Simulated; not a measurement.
# doublet InH2Cl+: levels of theory compared

Aim: a comparison of 6 runs (UB2PLYP/STO-3G, UBLYP/STO-3G, UPBE/STO-3G, UPBE0/STO-3G, UCCSDT/STO-3G, UCCSD(T)/STO-3G) of doublet InH2Cl+. 

The calculation is run with an electronic-structure code.

56 further runs of the same task are left out: 2 that didn't finish, 54 set aside as unsound or not needed.

## 1. The system as given

InH2Cl+ has 4 atoms, charge +1, and is taken as a doublet. As SMILES of the parent species, `[H][In]([H])[Cl]`. The shape comes from GFN2-xTB, which is rough for such elements, and wasn't checked as a minimum. That shape belongs to the parent species and isn't relaxed for this state.

Bond lengths: In1–Cl4 2.278 Å, In1–H2 1.713 Å, In1–H3 1.713 Å. Angles: H2–In1–Cl4 120.3°, H3–In1–Cl4 120.3°, H2–In1–H3 119.4°.

## 2. A single-point energy at UB2PLYP/STO-3G (run 1)

Contents of run.yaml:

```yaml
crystal:
  periodic: [false, false, false]
  atoms:
    - {symbol: In, position_ang: [0.070210, 0.117850, -0.000370]}
    - {symbol: H, position_ang: [1.783010, 0.101380, 0.011370]}
    - {symbol: H, position_ang: [-0.755080, 1.618480, -0.019870]}
    - {symbol: Cl, position_ang: [-1.098140, -1.837720, 0.008870]}
basis:
  gaussian:
    orbitals: STO-3G
magnetization:
  spin_polarized: true
  initial_magnetization: 1
total_charge: 1
correlation:
  frozen_orbitals: {Cl: 5, H: 0, In: 18}
hamiltonian:
  xc: {name: B2PLYP}
accuracy: high
```

Started as:

```sh
$ dft run run.yaml --threads 1 --pin off --max-ram 2610MiB --events-out events.jsonl --progress --plain --runs-dir runs
```

Standard output:

```text
Warning: RAYON_NUM_THREADS=1 ignored (pool sized by the plan → 1); use --threads N
Functional definition: B2PLYP
  name "B2PLYP"
  parameter a = 0.53
  parameter c = 0.27
  exchange = (1 - a)*b88_x + a*exact_x
  correlation = (1 - c)*lyp_c + c*(mp2_os + mp2_ss)
692 factors; integrals over basis functions are off by at most 4.2e-9 eV
mean field evaluation 1: about -167084.2353 eV, gradient 1.4e1 eV
mean field evaluation 2: about -167084.2352 eV, gradient 1.3e1 eV
mean field evaluation 4: about -167087.5263 eV, gradient 1.5e0 eV
mean field evaluation 8: about -167087.5587 eV, gradient 8.8e-2 eV
mean field evaluation 16: about -167087.5589 eV, gradient 6.5e-5 eV
mean field -167087.55890074 eV, -6140.3545335870 hartree, gradient 2.7e-8 eV, S^2 0.769652; 2 other end points of the search recorded, 0 dependent functions left out
23 core orbitals not correlated: weight in the atoms' cores, before any rotation towards them, 1.000 or more for the frozen orbitals, at most 0.000 for the correlated occupied ones
reference -167087.55891851 eV, -6140.3545342401 hartree; 11, 10 occupied and 4, 5 virtual orbitals, 692 factors
second order -1.68920933 eV of doubles, -0.00000000 eV of singles
Total energy: -167088.01500503 eV, -6140.3712951105 hartree
```

It took 5.1 s on 1 thread of Arm Neoverse V1, shared host; peak memory 0.19 GiB.

## 3. A single-point energy at UBLYP/STO-3G (run 2)

Edit run.yaml of step 2 so:

```diff
@@ -8,12 +8,6 @@
 basis:
-  gaussian:
-    orbitals: STO-3G
-magnetization:
-  spin_polarized: true
-  initial_magnetization: 1
+  gaussian: {orbitals: STO-3G}
 total_charge: 1
-correlation:
-  frozen_orbitals: {Cl: 5, H: 0, In: 18}
-hamiltonian:
-  xc: {name: B2PLYP}
+magnetization: {spin_polarized: true, initial_magnetization: 1}
+hamiltonian: {xc: {name: BLYP}}
 accuracy: high
```

Started as:

```sh
$ dft run run.yaml --threads 1 --pin off --max-ram 2610MiB --events-out events.jsonl --progress --plain --runs-dir runs
```

Standard output:

```text
Warning: RAYON_NUM_THREADS=1 ignored (pool sized by the plan → 1); use --threads N
Functional definition: BLYP
  name "BLYP"
  parameter beta = 0.0042
  parameter a = 0.04918
  parameter b = 0.132
  parameter c = 0.2533
  parameter d = 0.349
  exchange = b88_x(beta = beta)
  correlation = lyp_c(a = a, b = b, c = c, d = d)
692 factors; integrals over basis functions are off by at most 4.2e-9 eV
mean field evaluation 1: about -167084.0441 eV, gradient 4.1e1 eV
mean field evaluation 2: about -167025.1446 eV, gradient 7.3e1 eV
mean field evaluation 4: about -167096.5476 eV, gradient 1.6e1 eV
mean field evaluation 8: about -167100.4553 eV, gradient 1.8e-1 eV
mean field evaluation 16: about -167100.4558 eV, gradient 1.8e-5 eV
mean field -167100.45583464 eV, -6140.8284871660 hartree, gradient 2.3e-8 eV, S^2 0.752896; 0 other end points of the search recorded, 0 dependent functions left out
reference -167100.45587238 eV, -6140.8284885529 hartree; 34, 33 occupied and 4, 5 virtual orbitals, 692 factors
Total energy: -167100.45587238 eV, -6140.8284885529 hartree
```

It took 3.6 s on 1 thread of Arm Neoverse V1, shared host; peak memory 0.14 GiB.

Runs 3 to 5 aren't shown in full; the table further down has their settings and results.

## 4. A single-point energy at UCCSD(T)/STO-3G (run 6)

Contents of input.yaml:

```yaml
crystal:
  periodic: [false, false, false]
  atoms:
    - {symbol: In, position_ang: [0.070210, 0.117850, -0.000370]}
    - {symbol: H, position_ang: [1.783010, 0.101380, 0.011370]}
    - {symbol: H, position_ang: [-0.755080, 1.618480, -0.019870]}
    - {symbol: Cl, position_ang: [-1.098140, -1.837720, 0.008870]}
basis:
  gaussian:
    orbitals: STO-3G
total_charge: 1
magnetization:
  spin_polarized: true
  initial_magnetization: 1
correlation:
  method: ccsd_t
  frozen_orbitals: {Cl: 5, H: 0, In: 18}
accuracy: high
scf:
  omitted_lower_state_checks: [cluster_reference, increment]
```

Started as:

```sh
$ dft run input.yaml --threads 1 --pin off --max-ram 2610MiB --events-out events.jsonl --progress --plain --runs-dir runs
```

Standard output:

```text
Warning: RAYON_NUM_THREADS=1 ignored (pool sized by the plan → 1); use --threads N
[... 14 lines left out ...]
23 core orbitals not correlated: weight in the atoms' cores, before any rotation towards them, 1.000 or more for the frozen orbitals, at most 0.000 for the correlated occupied ones
[... 31 lines left out ...]
WARN: these amplitudes may be one of several solutions (largest doubles amplitude 0.10, level shift 0.43 eV)
Total energy: -167035.66810255 eV, -6138.4475819264 hartree
Checks for a lower state left out: cluster_reference, increment
```

It took 3.3 s on 1 thread of Arm Neoverse V1, shared host; peak memory 0.13 GiB.

## 5. The series

```csv
run,level,frozen core orbitals,energy (Eh),⟨S²⟩,wall time
1,UB2PLYP/STO-3G,23,-6140.371295,0.770,5.1 s
2,UBLYP/STO-3G,–,-6140.828489,0.753,3.6 s
3,UPBE/STO-3G,–,-6140.211250,0.752,3.6 s
4,UPBE0/STO-3G,–,-6140.594186,0.757,4.2 s
5,UCCSDT/STO-3G,23,-6138.448827,0.768,5.1 s
6,UCCSD(T)/STO-3G,23,-6138.447582,0.768,3.3 s
```

## 6. Outcome

```
                                           quantity           value
                                run 6: total energy  -6138.44758 Eh
run 6: correlation energy (23 core orbitals frozen)       -63.5 mEh
                              run 6: (T) correction       -1.79 mEh
           run 6: ⟨S²⟩ of the reference determinant           0.768
                               run 6: T1 diagnostic           0.048
```

Totals of different functionals can't be ranked against each other. In runs 1, 2, 3, 4, 5, 6 the basis is minimal, so the values are rough. In runs 1, 2, 3, 4, 5, 6 relativity is left out where basis or elements ask for it. All runs together took 25 s, the longest 5.1 s.
